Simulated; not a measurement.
# Si3Sn: a trial structure relaxed, part 2 of 2

Aim: relax Si3Sn from this start, Li3N type (P6/mmm, No. 191), and see where it ends.

DFT PBE, scalar-relativistic, plane waves, PAW. The steps go on from the part before.

### 4 Relaxing cell and atoms

input.yaml reads:

```yaml
crystal:
  lattice:
    - [4.8576379489, 0.0, 0.0]
    - [-2.4288189745, 4.2068378661, 0.0]
    - [0.0, 0.0, 5.3589547702]
  atoms:
    - { symbol: Si, position: [0.0, 0.0, 0.5] }
    - { symbol: Si, position: [0.3333333333, 0.6666666667, 0.0] }
    - { symbol: Si, position: [0.6666666667, 0.3333333333, 0.0] }
    - { symbol: Sn, position: [0.0, 0.0, 0.0] }
basis:
  ecutwfc: 420
kpoints:
  mp_grid: { grid: [12, 12, 10] }
hamiltonian:
  xc: pbe
scf:
  occupations: { method: gaussian, width: 0.1 }
output:
  forces: true
  stress: true
  eigenvalues: true
relax:
  adjacent_minimum: "off"
  f_tol: 0.01
  max_steps: 80
  cell: { stress_tol: 0.05 }
```

Run with:

```
$ dft run input.yaml --threads 1 --pin off --max-ram 2560MiB --backend cpu --events-out ev --progress --plain --runs-dir out
```

Output (excerpt; [...] marks lines left out):

```text
Warning: RAYON_NUM_THREADS=1 ignored (pool sized by the plan → 1); use --threads N
[...]
Pseudopotentials: kind: paw
Pseudopotential: Si, paw, valence charge 4, recommended cutoff 420 eV (normal), Si.paw
Pseudopotential: Sn, paw, valence charge 14, recommended cutoff 420 eV (normal), Sn.paw
Functional definition: PBE
[...]
Crystal: 4 atoms, lattice volume = 109.512 Å³
Basis set: ecut = 420 eV, 2135 PW (Γ), exchange–correlation on 72×72×72 points (8 copies of the dense FFT grid, shifted against one another)
Bands: 17, of which v1, the nominal top of the filled ones, is band 13 counted from 1 (12 counted from 0)
Symmetry: 24 space group operations
Space group: P6/mmm (ITA 191), of the structure as read, at distance tolerance 4.8e-5 Å
k-points: 114 of 1440
[...]
SCF iter   1: F=—  HF=-7926.623116 eV  |F-HF|=—  |Δ(HF+E_count)|=         —  Δρ=2.85e-3  dr2=1.95e-2  ethr=1.77e-3  ⟨swp⟩=6.3  Hψ=11334  notcnv=0
[...]
        0.000000       0.000000       0.036955
  P = ⅓ Tr σ = 0.0263 GPa (0.263 kbar)
--- Band table (eV; the first three rows and the last of 114) ---
  k-point 0: bands = ["-16.1548", "-16.1234", "-16.1234", "-16.0656", "-16.0656", "-6.0741", "-1.0894", "1.0708", "1.6866", "2.6633", "2.6633", "2.9564", "3.1318", "3.1318", "6.1031", "7.0889", "7.0889"]
[...]
--- Relaxed structure (3 steps of the walk, 3 accepted, 1 SCFs on fresh bases) ---
  F+E_penalty+E_count = -7926.62469383 eV   max|allowed force component| = 6.476e-17 eV/Å   (the final SCF, on the basis selected at the relaxed cell)
  cell:  # Å, volume = 109.4969 Å³
    - [4.877603450017226, 2.8986298687646562e-11, 0.0]
    - [-2.4388017250337155, 4.224128497287046, 0.0]
    - [0.0, 0.0, 5.31444998709815]
  atoms:
    - { symbol: Si, position: [-8.928443135023148e-35, -3.8150783828131775e-35, 0.49999999999999994] }
    - { symbol: Si, position: [0.3333333333333333, 0.6666666666666667, 0.0] }
    - { symbol: Si, position: [0.6666666666666666, 0.3333333333333333, 0.0] }
    - { symbol: Sn, position: [2.4309492200208684e-35, -6.867141089190683e-35, 0.0] }
```

It took 25 s on 1 thread of Intel Xeon 6975P-C (Granite Rapids), shared host; peak memory 0.53 GiB.

The steps of the relaxation:

| step | energy from step 1 (eV/cell) | largest force component (eV/Å) | pressure (GPa) | volume (Å³) |
| --- | --- | --- | --- | --- |
| 1 | 0.0000 | 0.0000 | 0.08 | 109.51 |
| 2 | -0.0028 | 0.0000 | -0.09 | 109.85 |
| 3 | -0.0030 | 0.0000 | 0.03 | 109.50 |
| 4 | -0.0030 | 0.0000 | 0.03 | 109.50 |

Step 1 is the start. Step 4 repeats the geometry before it on a plane-wave basis chosen anew for that cell, so its energy need not be comparable with the rows above.

|  | before | after | change |
| --- | --- | --- | --- |
| a (Å) | 4.858 | 4.878 | +0.4 % |
| b (Å) | 4.858 | 4.878 | +0.4 % |
| c (Å) | 5.359 | 5.314 | -0.8 % |
| volume (Å³/atom) | 27.38 | 27.37 | 0.0 % |
| shortest distance (Å) | 2.679 | 2.657 | -0.8 % |
| space group (0.01 Å) | P6/mmm | P6/mmm | same |

Forces and stress were held to the start's 24 operations: a distortion of lower symmetry was not tested.

### 5 Variant: xc_grid 4, lower_state_search light

input.yaml: that of step 4 with these lines changed.

```diff
@@ -12,2 +12,3 @@
   ecutwfc: 420
+  xc_grid: 4
 kpoints:
@@ -18,6 +19,7 @@
   occupations: { method: gaussian, width: 0.1 }
+  lower_state_search: light
 output:
   forces: true
+  eigenvalues: true
   stress: true
-  eigenvalues: true
 relax:
```

Run with:

```
$ dft run input.yaml --threads 1 --pin off --max-ram 2560MiB --backend cpu --events-out ev --progress --plain --runs-dir out
```

Output (excerpt; [...] marks lines left out):

```text
Warning: RAYON_NUM_THREADS=1 ignored (pool sized by the plan → 1); use --threads N
[...]
[... 4 set-up lines as earlier in the session ...]
[...]
Crystal: 4 atoms, lattice volume = 109.512 Å³
Basis set: ecut = 420 eV, 2135 PW (Γ), exchange–correlation on 144×144×144 points (64 copies of the dense FFT grid, shifted against one another)
Bands: 17, of which v1, the nominal top of the filled ones, is band 13 counted from 1 (12 counted from 0)
[... 2 set-up lines as earlier in the session ...]
k-points: 114 of 1440
[...]
SCF iter   1: F=—  HF=-7926.623156 eV  |F-HF|=—  |Δ(HF+E_count)|=         —  Δρ=2.85e-3  dr2=1.95e-2  ethr=1.77e-3  ⟨swp⟩=6.3  Hψ=11336  notcnv=0
[...]
        0.000000       0.000000       0.037057
  P = ⅓ Tr σ = 0.0263 GPa (0.263 kbar)
--- Band table (eV; the first three rows and the last of 114) ---
  k-point 0: bands = ["-16.1548", "-16.1234", "-16.1234", "-16.0656", "-16.0656", "-6.0741", "-1.0894", "1.0708", "1.6866", "2.6633", "2.6633", "2.9564", "3.1318", "3.1318", "6.1031", "7.0889", "7.0889"]
[...]
--- Relaxed structure (3 steps of the walk, 3 accepted, 1 SCFs on fresh bases) ---
  F+E_penalty+E_count = -7926.62469363 eV   max|allowed force component| = 5.089e-17 eV/Å   (the final SCF, on the basis selected at the relaxed cell)
  cell:  # Å, volume = 109.4969 Å³
    - [4.8776051023198015, 2.8986308525188166e-11, 0.0]
    - [-2.4388025511850033, 4.224129928223051, 0.0]
    - [0.0, 0.0, 5.314443638255592]
  atoms:
    - { symbol: Si, position: [-1.0317889174323393e-34, -2.092332050536901e-35, 0.4999999999999999] }
    - { symbol: Si, position: [0.33333333333333326, 0.6666666666666666, 0.0] }
    - { symbol: Si, position: [0.6666666666666667, 0.33333333333333326, 0.0] }
    - { symbol: Sn, position: [-3.871143295214812e-35, -1.0509348732797885e-34, 0.0] }
```

Wall time 27 s (1 thread of Intel Xeon 6975P-C (Granite Rapids), shared host); peak memory 0.65 GiB.

| run | ending | energy change | pressure (GPa) | gap (eV) | force (eV/Å) | cycles | time |
| --- | --- | --- | --- | --- | --- | --- | --- |
| step 4 | converged | 0 | 0.0 | 0.00 | 0.00 | - | 25 s |
| variant | converged | 0.0 meV/atom | 0.0 | 0.00 | 0.00 | - | 27 s |


### 6 Results

The summary covers parts 1 to 2. Changes of volume or cell count from the first structure of part 1.

Formation energies count from the elements, computed with the same settings in runs not shown here.

| quantity | value |
| --- | --- |
| cell | a = 4.878 Å, b = 4.878 Å, c = 5.314 Å, α = 90.00°, β = 90.00°, γ = 120.00° |
| space group | P6/mmm (No. 191) |
| volume | 27.37 Å³/atom |
| gap on the mesh | none (metal) |
| formation energy from the elements | +1.256 eV/atom |

What this shows: The space group stayed P6/mmm, and from the first guess the volume went from 18.42 to 27.37 Å³/atom. The formation energy of +1.26 eV/atom is positive, so the elements lie lower than this structure; another structure of the compound can lie lower.
